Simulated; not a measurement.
**Sb: one candidate of a structure search**

Aim: relax a trial structure of Sb and see where it ends.

Method: DFT PBE, scalar-relativistic, plane waves, PAW.

## 1. The system as given

Symmetry: P4/mmm, No. 123, tetragonal system. Conventional cell: a = 2.910 Å, b = 2.910 Å, c = 3.798 Å, α = 90.00°, β = 90.00°, γ = 90.00°. Sb (site symmetry 4/mmm) has 4 Sb at 2.91 Å in its first shell of neighbours.

As a file:

```cif
data_structure
_symmetry_space_group_name_H-M 'P 1'
_symmetry_Int_Tables_number 1
_cell_length_a 2.9096
_cell_length_b 2.9096
_cell_length_c 3.7982
_cell_angle_alpha 90.000
_cell_angle_beta 90.000
_cell_angle_gamma 90.000
_cell_volume 32.15
loop_
_atom_site_label
_atom_site_type_symbol
_atom_site_fract_x
_atom_site_fract_y
_atom_site_fract_z
_atom_site_occupancy
Sb1 Sb 0.00000 0.00000 0.00000 1
```

Recipe of the guess: random cell by space group and Wyckoff sites (P4/mmm, No. 123). Lengths come from tabulated atomic sizes and are only a guess.

## 2. The guess as it stands, on a coarse mesh

File input.yaml:

```yaml
crystal:
  lattice:
    - [2.90955239, 0.0, 0.0]
    - [0.0, 2.90955239, 0.0]
    - [0.0, 0.0, 3.79816691]
  atoms:
    - { symbol: Sb, position: [0.0, 0.0, 0.0] }
basis:
  ecutwfc: 420
kpoints:
  mp_grid: { grid: [6, 6, 4] }
hamiltonian:
  xc: pbe
scf:
  occupations: { method: gaussian, width: 0.1 }
  lower_state_search: "off"
output:
  forces: true
  stress: true
  eigenvalues: true
```

Command:

```bash
> dft run input.yaml --threads 1 --pin off --max-ram 2560MiB --backend cpu --events-out ev --progress --plain --runs-dir out
```

The log of the run:

```text
[... 29 lines left out ...]
SCF 1 converged in 6 iterations: F = -6484.172738 eV  dr2 = 1.12e-9
SCF converged after 6 iterations
Free energy (F): -6484.172738 eV
Harris-Foulkes:  -6484.172738 eV  (|F-HF|=2.77e-10)
Internal energy: -6484.168246 eV  (E = F + TS)
E sigma→0 (E₀):  -6484.170492 eV
Entropy (-TS):   -0.004492 eV (-4.492 meV/atom)
Fermi energy:    8.823582 eV
--- Per-component energies (eV) ---
  E_band       = -183.999239
  E_kinetic    = 206.901192
  E_local      = -1698.209394  (includes V_loc(G=0)·N_el)
  E_nonlocal   = 362.187888
  E_hartree    = 767.710584
  E_xc         = -138.321407
  E_vxc        = -96.079993  (∫ρ·V_xc dr)
  E_paw        = -4575.247802  (= ΣΔE_a)
  E_vpaw       = -494.220930  (= ΣTr[D̂ρ^β])
  E_aug_tail   = -0.000002  (compensation charges beyond the density's cutoff)
  E_ewald      = -1409.189306
  E_smearing   = -0.004492  (= −TS)
  E_closure    = 0.000000  (closes the sum)
  Σ components = -6484.172738   (vs F -6484.172738, Δ=0.00e0)
--- Forces (eV/Å), atoms counted from 1 ---
  atom   1  Sb    -0.00000000     0.00000000     0.00000000
  max |Σ_I F_I| component: 4.62e-32 eV/Å
--- Stress (GPa, compression-positive) ---
        7.423599       0.000000       0.000000
        0.000000       7.423599       0.000000
        0.000000       0.000000      -6.346605
  P = ⅓ Tr σ = 2.8335 GPa (28.335 kbar)
--- Band table (eV; the first three rows and the last of 30) ---
  k-point 0: bands = ["-20.5068", "-20.3189", "-20.1800", "-20.1800", "-20.1729", "-3.5189", "8.0922", "12.6186", "14.1055", "14.1055", "17.6526", "19.3953"]
  k-point 1: bands = ["-20.5065", "-20.3107", "-20.1817", "-20.1817", "-20.1728", "-3.2054", "5.6315", "14.3771", "14.3771", "16.5928", "17.9904", "19.8974"]
  k-point 2: bands = ["-20.5061", "-20.3024", "-20.1834", "-20.1834", "-20.1726", "-2.8236", "4.0688", "14.6870", "14.6870", "18.4644", "20.8064", "21.6643"]
  k-point 29: bands = ["-20.3660", "-20.2699", "-20.2699", "-20.1331", "-20.0551", "4.3906", "6.2961", "6.2961", "9.7979", "12.6763", "14.8612", "14.8612"]
```

It took 1.6 s on 1 thread of Arm Neoverse N1, shared host; peak memory 0.26 GiB.

The probe gives pressure 2.8 GPa, largest force 0.00 eV/Å, gap on this mesh none (metal). A cheap, loose relaxation comes first.

## 3. Rough relaxation on the coarse mesh

input.yaml, as its differences from that of step 2:

```diff
@@ -20 +20,6 @@
   eigenvalues: true
+relax:
+  adjacent_minimum: "off"
+  f_tol: 0.04
+  max_steps: 70
+  cell: { stress_tol: 0.4 }
```

Command:

```bash
> dft run input.yaml --threads 1 --pin off --max-ram 2560MiB --backend cpu --events-out ev --progress --plain --runs-dir out
```

The log of the run:

```text
Warning: RAYON_NUM_THREADS=1 ignored (pool sized by the plan → 1); use --threads N
Engine: dft, aarch64-unknown-linux-gnu
Pseudopotentials: kind: paw
Pseudopotential: Sb, paw, valence charge 15, recommended cutoff 420 eV (normal), Sb.paw
Functional definition: PBE
  parameter kappa = 0.804
  parameter beta = 0.06672455060314922
  exchange = pbe_x(kappa = kappa, mu = beta*pi^2/3)
  correlation = pbe_c(beta = beta)
Crystal: 1 atoms, lattice volume = 32.153 Å³
Basis set: ecut = 420 eV, 625 PW (Γ), exchange–correlation on 40×40×54 points (8 copies of the dense FFT grid, shifted against one another)
Bands: 12, of which v1, the nominal top of the filled ones, is band 8 counted from 1 (7 counted from 0)
Symmetry: 16 space group operations
Space group: P4/mmm (ITA 123), of the structure as read, at distance tolerance 3.2e-5 Å
k-points: 30 of 144
Non-local potential: Sb, projectors of the file, l = 0: 2, l = 1: 2, l = 2: 2, l = 3: 2
PAW form: soft (Blöchl's): semilocal exchange-correlation on the pseudo side does not see the compensation charge
PAW one-centre angular grid: Sb, 590 points (default); XC on 64 Gauss nodes
Initial density: superposition of atomic densities (neutral atoms: chi_scale 0, normalization atom), corrected by the library's trained network
Initial wavefunctions: pseudopotential atomic-orbital guess
Functional: x = pbe(κ = 0.804, μ = 0.2195149727645171), c = pbe(β = 0.06672455060314922)
SCF iter   1: F=—  HF=-6484.173007 eV  |F-HF|=—  |Δ(HF+E_count)|=         —  Δρ=1.40e-3  dr2=7.47e-4  ethr=1.77e-3  ⟨swp⟩=5.1  Hψ=2138  notcnv=0
preconditioner: auto → LDOS  [insulator: Δε(μ)=0.110 eV  Ē_g=12.085 eV  σ=0.100 eV  W_gap=0.54  n_scr=6 (ndim 8)  ℏωp=14.6 eV  f_vac=0.020  D(μ)=0.85/eV (n_scr^D=6)  ε∞_Penn≈2.5  β→1.0]
SCF iter   2: F=—  HF=-6484.172769 eV  |F-HF|=—  |Δ(HF+E_count)|=   2.38e-4  Δρ=6.33e-4  dr2=1.50e-4  ethr=4.98e-6  ⟨swp⟩=2.9  Hψ=870  notcnv=0  defer=1
SCF iter   3: F=—  HF=-6484.172740 eV  |F-HF|=—  |Δ(HF+E_count)|=   2.94e-5  Δρ=1.74e-4  dr2=9.61e-6  ethr=1.00e-6  ⟨swp⟩=2.7  Hψ=562  notcnv=0  defer=1
SCF iter   4: F=—  HF=-6484.172739 eV  |F-HF|=—  |Δ(HF+E_count)|=   8.65e-7  Δρ=7.29e-5  dr2=1.59e-6  ethr=6.41e-8  ⟨swp⟩=2.0  Hψ=569  notcnv=0  defer=1
iter 5 did not close the SCF: its close was put off for the readings that it lacked (scf_convergence_deferred on its scf_iter line)
SCF iter   5: F=-6484.172738 eV  HF=-6484.172738 eV  |F-HF|=3.87e-8  |Δ(HF+E_count)|=   6.64e-7  Δρ=1.97e-5  dr2=5.98e-8  ethr=1.06e-8  ⟨swp⟩=2.0  Hψ=572  notcnv=0  defer=1
SCF iter   6: F=-6484.172738 eV  HF=-6484.172738 eV  |F-HF|=2.77e-10  |Δ(HF+E_count)|=   5.96e-8  Δρ=1.88e-6  dr2=1.12e-9  ethr=3.98e-10  ⟨swp⟩=5.1  Hψ=1782  notcnv=0
SCF 1 converged in 6 iterations: F = -6484.172738 eV  dr2 = 1.12e-9
relax step   1: F+E_penalty+E_count = -6484.17273840 eV  Δ(F+E_penalty+E_count) = +0.000e0 eV  max|allowed force component| = 0.000e0 eV/Å  Δτ_max = 0.0000 Å  P = +2.834 GPa  Ω = 32.153 Å³  (6 SCF iters, dr2 threshold 1.00e-7 eV, accepted)
Crystal: 1 atoms, lattice volume = 32.815 Å³
Basis set: ecut = 420 eV, 613 PW (Γ), exchange–correlation on 40×40×54 points (8 copies of the dense FFT grid, shifted against one another)
Initial density: handed on by an earlier stage of this run
Initial wavefunctions: those handed on with the density
iter 1 solved again at ethr=3.42e-6 eV; its pass at ethr=3.10e-3 eV (dr2=5.13e-4 eV) is discarded
SCF iter   1: F=—  HF=-6484.329886 eV  |F-HF|=—  |Δ(HF+E_count)|=         —  Δρ=1.45e-3  dr2=5.12e-4  ethr=3.42e-6  ⟨swp⟩=2.1  Hψ=3281  notcnv=0
preconditioner: auto → none  [insulator: Δε(μ)=0.148 eV  Ē_g=11.818 eV  σ=0.100 eV  W_gap=0.70  n_scr=6 (ndim 8)  ℏωp=14.5 eV  f_vac=0.009  D(μ)=0.68/eV (n_scr^D=2)  ε∞_Penn≈2.5]
SCF iter   2: F=—  HF=-6484.330109 eV  |F-HF|=—  |Δ(HF+E_count)|=   2.23e-4  Δρ=7.75e-4  dr2=1.17e-4  ethr=3.41e-6  ⟨swp⟩=1.0  Hψ=360  notcnv=0
SCF iter   3: F=—  HF=-6484.330206 eV  |F-HF|=—  |Δ(HF+E_count)|=   9.67e-5  Δρ=6.16e-5  dr2=8.91e-7  ethr=7.78e-7  ⟨swp⟩=1.9  Hψ=412  notcnv=0
SCF iter   4: F=—  HF=-6484.330198 eV  |F-HF|=—  |Δ(HF+E_count)|=   7.71e-6  Δρ=7.03e-6  dr2=1.06e-8  ethr=6.67e-10  ⟨swp⟩=7.1  Hψ=1857  notcnv=0
SCF iter   5: F=-6484.330198 eV  HF=-6484.330198 eV  |F-HF|=1.26e-9  |Δ(HF+E_count)|=   1.41e-9  Δρ=2.58e-6  dr2=7.68e-10  ethr=7.09e-11  ⟨swp⟩=2.0  Hψ=1132  notcnv=0
SCF 2 converged in 5 iterations: F = -6484.330198 eV  dr2 = 7.68e-10
relax step   2: F+E_penalty+E_count = -6484.33019798 eV  Δ(F+E_penalty+E_count) = -1.575e-1 eV  max|allowed force component| = 0.000e0 eV/Å  Δτ_max = 0.0000 Å  P = -1.254 GPa  Ω = 32.815 Å³  energy of the carried Pulay correction = -1.232e-4 eV  (5 SCF iters, dr2 threshold 1.00e-7 eV, accepted)
Crystal: 1 atoms, lattice volume = 31.676 Å³
Basis set: ecut = 420 eV, 611 PW (Γ), exchange–correlation on 40×40×54 points (8 copies of the dense FFT grid, shifted against one another)
iter 1 solved again at ethr=4.84e-6 eV; its pass at ethr=3.10e-3 eV (dr2=7.26e-4 eV) is discarded
SCF iter   1: F=—  HF=-6484.403429 eV  |F-HF|=—  |Δ(HF+E_count)|=         —  Δρ=1.41e-3  dr2=8.56e-4  ethr=4.84e-6  ⟨swp⟩=2.0  Hψ=3256  notcnv=0
preconditioner: auto → none  [insulator: Δε(μ)=0.181 eV  Ē_g=11.957 eV  σ=0.100 eV  W_gap=0.50  n_scr=6 (ndim 8)  ℏωp=14.8 eV  f_vac=0.002  D(μ)=0.34/eV (n_scr^D=0)  ε∞_Penn≈2.5]
SCF iter   2: F=—  HF=-6484.403285 eV  |F-HF|=—  |Δ(HF+E_count)|=   1.44e-4  Δρ=5.92e-4  dr2=1.20e-4  ethr=4.84e-6  ⟨swp⟩=1.8  Hψ=394  notcnv=0
SCF iter   3: F=—  HF=-6484.403306 eV  |F-HF|=—  |Δ(HF+E_count)|=   2.09e-5  Δρ=9.71e-5  dr2=2.57e-6  ethr=8.02e-7  ⟨swp⟩=1.9  Hψ=423  notcnv=0
SCF iter   4: F=—  HF=-6484.403296 eV  |F-HF|=—  |Δ(HF+E_count)|=   1.01e-5  Δρ=1.08e-5  dr2=3.08e-8  ethr=6.67e-10  ⟨swp⟩=4.6  Hψ=1934  notcnv=0
SCF iter   5: F=-6484.403296 eV  HF=-6484.403296 eV  |F-HF|=8.73e-11  |Δ(HF+E_count)|=   9.86e-9  Δρ=2.64e-6  dr2=1.80e-9  ethr=2.05e-10  ⟨swp⟩=2.5  Hψ=1174  notcnv=0
SCF 3 converged in 5 iterations: F = -6484.403296 eV  dr2 = 1.80e-9
relax step   3: F+E_penalty+E_count = -6484.40329579 eV  Δ(F+E_penalty+E_count) = -7.310e-2 eV  max|allowed force component| = 0.000e0 eV/Å  Δτ_max = 0.0000 Å  P = -1.511 GPa  Ω = 31.676 Å³  energy of the carried Pulay correction = +1.086e-4 eV  (5 SCF iters, dr2 threshold 1.00e-7 eV, accepted)
Crystal: 1 atoms, lattice volume = 30.024 Å³
Basis set: ecut = 420 eV, 563 PW (Γ), exchange–correlation on 40×40×54 points (8 copies of the dense FFT grid, shifted against one another)
iter 1 solved again at ethr=6.45e-6 eV; its pass at ethr=3.10e-3 eV (dr2=9.68e-4 eV) is discarded
SCF iter   1: F=—  HF=-6484.421668 eV  |F-HF|=—  |Δ(HF+E_count)|=         —  Δρ=1.74e-3  dr2=1.11e-3  ethr=6.45e-6  ⟨swp⟩=2.1  Hψ=3280  notcnv=0
preconditioner: auto → none  [insulator: Δε(μ)=0.452 eV  Ē_g=12.228 eV  σ=0.100 eV  W_gap=0.50  n_scr=6 (ndim 8)  ℏωp=15.2 eV  f_vac=0.000  D(μ)=0.32/eV (n_scr^D=0)  ε∞_Penn≈2.5]
SCF iter   2: F=—  HF=-6484.421536 eV  |F-HF|=—  |Δ(HF+E_count)|=   1.33e-4  Δρ=7.54e-4  dr2=1.80e-4  ethr=6.45e-6  ⟨swp⟩=1.5  Hψ=377  notcnv=0
SCF iter   3: F=—  HF=-6484.421569 eV  |F-HF|=—  |Δ(HF+E_count)|=   3.36e-5  Δρ=1.10e-4  dr2=3.05e-6  ethr=1.20e-6  ⟨swp⟩=1.9  Hψ=416  notcnv=0
SCF iter   4: F=—  HF=-6484.421564 eV  |F-HF|=—  |Δ(HF+E_count)|=   4.73e-6  Δρ=1.47e-5  dr2=6.36e-8  ethr=6.67e-10  ⟨swp⟩=5.0  Hψ=2026  notcnv=0
SCF iter   5: F=-6484.421564 eV  HF=-6484.421564 eV  |F-HF|=6.95e-10  |Δ(HF+E_count)|=   2.97e-8  Δρ=3.70e-6  dr2=2.58e-9  ethr=4.24e-10  ⟨swp⟩=2.9  Hψ=1329  notcnv=0
SCF 4 converged in 5 iterations: F = -6484.421564 eV  dr2 = 2.58e-9
relax step   4: F+E_penalty+E_count = -6484.42156444 eV  Δ(F+E_penalty+E_count) = -1.827e-2 eV  max|allowed force component| = 0.000e0 eV/Å  Δτ_max = 0.0000 Å  P = +0.158 GPa  Ω = 30.024 Å³  energy of the carried Pulay correction = +4.569e-4 eV  (5 SCF iters, dr2 threshold 1.00e-7 eV, accepted)
Crystal: 1 atoms, lattice volume = 30.236 Å³
Basis set: ecut = 420 eV, 579 PW (Γ), exchange–correlation on 40×40×54 points (8 copies of the dense FFT grid, shifted against one another)
iter 1 solved again at ethr=6.88e-7 eV; its pass at ethr=3.10e-3 eV (dr2=1.03e-4 eV) is discarded
SCF iter   1: F=—  HF=-6484.425725 eV  |F-HF|=—  |Δ(HF+E_count)|=         —  Δρ=5.29e-4  dr2=1.05e-4  ethr=6.88e-7  ⟨swp⟩=2.2  Hψ=3265  notcnv=0
preconditioner: auto → none  [insulator: Δε(μ)=0.451 eV  Ē_g=12.202 eV  σ=0.100 eV  W_gap=0.50  n_scr=6 (ndim 8)  ℏωp=15.1 eV  f_vac=0.002  D(μ)=0.32/eV (n_scr^D=0)  ε∞_Penn≈2.5]
SCF iter   2: F=—  HF=-6484.425703 eV  |F-HF|=—  |Δ(HF+E_count)|=   2.17e-5  Δρ=2.16e-4  dr2=1.41e-5  ethr=6.88e-7  ⟨swp⟩=1.7  Hψ=389  notcnv=0
SCF iter   3: F=—  HF=-6484.425697 eV  |F-HF|=—  |Δ(HF+E_count)|=   6.21e-6  Δρ=3.24e-5  dr2=2.56e-7  ethr=9.40e-8  ⟨swp⟩=1.9  Hψ=416  notcnv=0
SCF iter   4: F=-6484.425698 eV  HF=-6484.425698 eV  |F-HF|=5.42e-10  |Δ(HF+E_count)|=   3.30e-7  Δρ=3.02e-6  dr2=1.55e-9  ethr=6.67e-10  ⟨swp⟩=6.5  Hψ=1727  notcnv=0
SCF 5 converged in 4 iterations: F = -6484.425698 eV  dr2 = 1.55e-9
relax step   5: F+E_penalty+E_count = -6484.42569759 eV  Δ(F+E_penalty+E_count) = -4.133e-3 eV  max|allowed force component| = 0.000e0 eV/Å  Δτ_max = 0.0000 Å  P = +0.021 GPa  Ω = 30.236 Å³  energy of the carried Pulay correction = +4.103e-4 eV  (4 SCF iters, dr2 threshold 1.00e-7 eV, accepted)
Basis set: ecut = 420 eV, 579 PW (Γ), exchange–correlation on 48×48×48 points (8 copies of the dense FFT grid, shifted against one another)
Initial wavefunctions: pseudopotential atomic-orbital guess (no wavefunctions were taken with the density)
iter 1 solved again at ethr=1.94e-7 eV; its pass at ethr=3.10e-3 eV (dr2=2.91e-5 eV) is discarded
SCF iter   1: F=—  HF=-6484.425459 eV  |F-HF|=—  |Δ(HF+E_count)|=         —  Δρ=9.52e-5  dr2=2.86e-7  ethr=1.94e-7  ⟨swp⟩=3.0  Hψ=3038  notcnv=0
preconditioner: auto → none  [insulator: Δε(μ)=0.444 eV  Ē_g=12.202 eV  σ=0.100 eV  W_gap=0.50  n_scr=6 (ndim 8)  ℏωp=15.1 eV  f_vac=0.001  D(μ)=0.32/eV (n_scr^D=0)  ε∞_Penn≈2.5]
SCF iter   2: F=—  HF=-6484.425459 eV  |F-HF|=—  |Δ(HF+E_count)|=   3.85e-7  Δρ=4.84e-5  dr2=7.55e-8  ethr=1.91e-9  ⟨swp⟩=2.7  Hψ=579  notcnv=0
SCF iter   3: F=—  HF=-6484.425460 eV  |F-HF|=—  |Δ(HF+E_count)|=   4.16e-7  Δρ=4.85e-6  dr2=2.57e-9  ethr=5.03e-10  ⟨swp⟩=2.1  Hψ=527  notcnv=0
SCF iter   4: F=-6484.425460 eV  HF=-6484.425460 eV  |F-HF|=8.91e-11  |Δ(HF+E_count)|=   1.74e-9  Δρ=9.84e-7  dr2=1.05e-10  ethr=4.27e-12  ⟨swp⟩=5.8  Hψ=1520  notcnv=0
SCF 6 converged in 4 iterations: F = -6484.425460 eV  dr2 = 1.05e-10
relax step   6: F+E_penalty+E_count = -6484.42545988 eV  Δ(F+E_penalty+E_count) = +2.377e-4 eV  max|allowed force component| = 0.000e0 eV/Å  Δτ_max = 0.0000 Å  P = +0.008 GPa  Ω = 30.236 Å³  stress off target by 1.28e-1 GPa  SCF on the basis re-selected at this cell (its energy is not comparable with the rows above)  (4 SCF iters)
basis re-selected at this cell: Δ(F+E_penalty+E_count) = +2.377e-4 eV, ΔP = -0.012 GPa vs the last step (what re-selecting the basis moved, of the pressure what is left beyond the Pulay correction that the steps carried, after the strain that the cell walked since its last selection, with what the two solves' SCF thresholds leave and, on support functions, any second-order correction that the steps lacked; it is no measure of the basis error at this ecutwfc). The dense FFT grid was sized anew with the basis: this SCF ran on 24×24×24 points, the steps before it on 20×20×27, so part of this shift can come from that change (see relax.cell in the input reference). This SCF's stress stands 1.28e-1 GPa from its target on what of the cell is left free (relax.cell.stress_tol is 4.00e-1 GPa) and its largest allowed force component is 0.00e0 eV/Å (relax.f_tol is 4.00e-2 eV/Å): within both
SCF converged after 4 iterations
Free energy (F): -6484.425460 eV
Harris-Foulkes:  -6484.425460 eV  (|F-HF|=8.91e-11)
Internal energy: -6484.423854 eV  (E = F + TS)
E sigma→0 (E₀):  -6484.424657 eV
Entropy (-TS):   -0.001606 eV (-1.606 meV/atom)
Fermi energy:    9.676478 eV
--- Per-component energies (eV) ---
  E_band       = -170.210922
  E_kinetic    = 206.459903
  E_local      = -1586.640557  (includes V_loc(G=0)·N_el)
  E_nonlocal   = 362.078182
  E_hartree    = 719.062624
  E_xc         = -138.266451
  E_vxc        = -96.018346  (∫ρ·V_xc dr)
  E_paw        = -4575.233445  (= ΣΔE_a)
  E_vpaw       = -494.215647  (= ΣTr[D̂ρ^β])
  E_aug_tail   = -0.000001  (compensation charges beyond the density's cutoff)
  E_ewald      = -1471.884109
  E_smearing   = -0.001606  (= −TS)
  E_closure    = 0.000000  (closes the sum)
  Σ components = -6484.425460   (vs F -6484.425460, Δ=0.00e0)
--- Forces (eV/Å), atoms counted from 1 ---
  atom   1  Sb     0.00000000    -0.00000000     0.00000000
  max |Σ_I F_I| component: 2.47e-31 eV/Å
--- Stress (GPa, compression-positive) ---
        0.076337       0.000000       0.000000
        0.000000       0.076337       0.000000
        0.000000       0.000000      -0.128056
  P = ⅓ Tr σ = 0.0082 GPa (0.082 kbar)
--- Band table (eV; the first three rows and the last of 30) ---
  k-point 0: bands = ["-19.4983", "-19.4014", "-19.2770", "-19.2664", "-19.2664", "-2.5802", "11.5502", "13.7457", "13.7457", "15.7575", "17.4406", "18.5942"]
  k-point 1: bands = ["-19.4966", "-19.3597", "-19.2774", "-19.2774", "-19.2763", "-1.8945", "7.2436", "14.3686", "14.3686", "18.0621", "19.1840", "21.7198"]
  k-point 2: bands = ["-19.4948", "-19.3179", "-19.2884", "-19.2884", "-19.2755", "-0.8388", "4.4302", "15.1887", "15.1887", "19.2201", "21.1346", "21.6320"]
  k-point 29: bands = ["-19.4011", "-19.3482", "-19.3482", "-19.2019", "-19.1885", "5.1940", "7.7657", "7.7657", "9.0150", "14.2327", "14.9439", "14.9439"]
--- Relaxed structure (5 steps of the walk, 5 accepted, 1 SCFs on fresh bases) ---
  F+E_penalty+E_count = -6484.42545988 eV   max|allowed force component| = 0.000e0 eV/Å   (the final SCF, on the basis selected at the relaxed cell)
  cell:  # Å, volume = 30.2360 Å³
    - [3.030112949990139, 4.405527057406742e-34, 0.0]
    - [4.405527057406742e-34, 3.030112949990139, 0.0]
    - [0.0, 0.0, 3.293110977544578]
  atoms:
    - { symbol: Sb, position: [0.0, 0.0, 0.0] }
```

It took 9.5 s on 1 thread of Arm Neoverse N1, shared host; peak memory 0.27 GiB.

Relaxation path:

```csv
step,E - E(step 1) (eV/cell),largest force component (eV/Å),pressure (GPa),volume (Å³)
1,0.0000,0.0000,2.83,32.15
2,-0.1575,0.0000,-1.25,32.81
3,-0.2306,0.0000,-1.51,31.68
4,-0.2488,0.0000,0.16,30.02
5,-0.2530,0.0000,0.02,30.24
6,-0.2527,0.0000,0.01,30.24
```

Step 1 is the start. Step 6 repeats the geometry before it on a plane-wave basis chosen anew for that cell, so its energy need not be comparable with the rows above.

|  | before | after | change |
| --- | --- | --- | --- |
| a (Å) | 2.910 | 3.030 | +4.1 % |
| b (Å) | 2.910 | 3.030 | +4.1 % |
| c (Å) | 3.798 | 3.293 | -13.3 % |
| volume (Å³/atom) | 32.15 | 30.24 | -6.0 % |
| shortest distance (Å) | 2.910 | 3.030 | +4.1 % |
| space group (0.01 Å) | P4/mmm | P4/mmm | same |

The run keeps the 16 symmetry operations of the start, so it could not have lowered the symmetry.

(Part 1 of 2 ends here.)
